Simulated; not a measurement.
# MnHg: how the settings move a single-point run

Question: which choices in the input matter for MnHg?

Program: an electronic-structure code. Level of theory: reference: DFT, LDA, PAW with the program's default frozen-core files, scalar-relativistic. These are calculated values, not measurements.

### 1 The structure to begin with

It takes space group Pm-3m (No. 221, cubic). Conventional cell: a = 3.315 Å, b = 3.315 Å, c = 3.315 Å, α = 90.00°, β = 90.00°, γ = 90.00°. Around Mn (site symmetry m-3m) lie 8 Hg at 2.87 Å. Around Hg (site symmetry m-3m) lie 8 Mn at 2.87 Å.

As a file:

```
CELL_PARAMETERS angstrom
3.31500 0.00000 0.00000
0.00000 3.31500 0.00000
0.00000 0.00000 3.31500
ATOMIC_POSITIONS crystal
Mn 0.50000 0.50000 0.50000
Hg 0.00000 0.00000 0.00000
```

### 2 The reference run

File input.yaml:

```yaml
crystal:
  lattice:
    - [3.315, 0.0, 0.0]
    - [0.0, 3.315, 0.0]
    - [0.0, 0.0, 3.315]
  atoms:
    - { symbol: Mn, position: [0.5, 0.5, 0.5], spin: 3.7, spin_axis: [1.0, 0.0, 0.0] }
    - { symbol: Hg, position: [0.0, 0.0, 0.0] }
magnetization:
  noncollinear: true
  spin_spiral: { q: [0.0, 0.25, 0.0] }
kpoints:
  mp_grid: { grid: [9, 9, 9] }
scf:
  occupations: { method: fermi_dirac, width: 0.1 }
  lower_state_search: "off"
hamiltonian:
  xc: lda
  pseudopotentials: { kind: paw }
output:
  eigenvalues: false
```

Command:

```bash
$ dft run input.yaml --threads 2 --pin off --max-ram 4096MiB --backend cpu --events-out ev --progress --plain --runs-dir out
```

### 3 Again, with mp_grid.grid [4, 4, 4]

input.yaml, as its differences from that of step 2:

```diff
@@ -12,3 +12,3 @@
 kpoints:
-  mp_grid: { grid: [9, 9, 9] }
+  mp_grid: { grid: [4, 4, 4] }
 scf:
```

Before running it: what results should come out? Wanted: for each run, ending; energy change; abs. moment.

The runs gave:

| run | ending | energy change | abs. moment (μB) | cycles | time |
| --- | --- | --- | --- | --- | --- |
| reference | converged | 0 | 4.00 | 12 | 14 s |
| 1: mp_grid.grid [4, 4, 4] | converged | -3.8 meV/atom | 4.01 | 12 | 3.8 s |

Residual by cycle in the longest SCF loop of each run; runs are numbered as in the table. The quantity is the density residual dr2, in eV.

| cycle | reference | run 1 |
| --- | --- | --- |
| 1 | 6.78 | 6.77 |
| 2 | 0.867 | 0.885 |
| 3 | 0.294 | 0.292 |
| 4 | 0.019 | 0.0192 |
| 5 | 0.00194 | 0.00181 |
| 6 | 5.1e-4 | 4.3e-4 |
| 7 | 2.4e-4 | 2.1e-4 |
| 8 | 8.4e-5 | 2.2e-5 |
| 9 | 3.2e-4 | 1.5e-4 |
| 10 | 2.0e-6 | 1.7e-6 |
| 11 | 7.7e-7 | 3.8e-7 |
| 12 | 2.0e-8 | 7.6e-9 |

**Reading.** Changing the k-point mesh moves the energy by -3.8 meV/atom. The energy is not variational in the mesh, so the sign tells nothing. Cost: the same number of cycles, 3.8 s against 14 s.

Hardware used for the timed runs behind this: 2 threads of Intel Xeon Platinum 8488C (Sapphire Rapids). The hosts were shared with other jobs. The program was a development build.
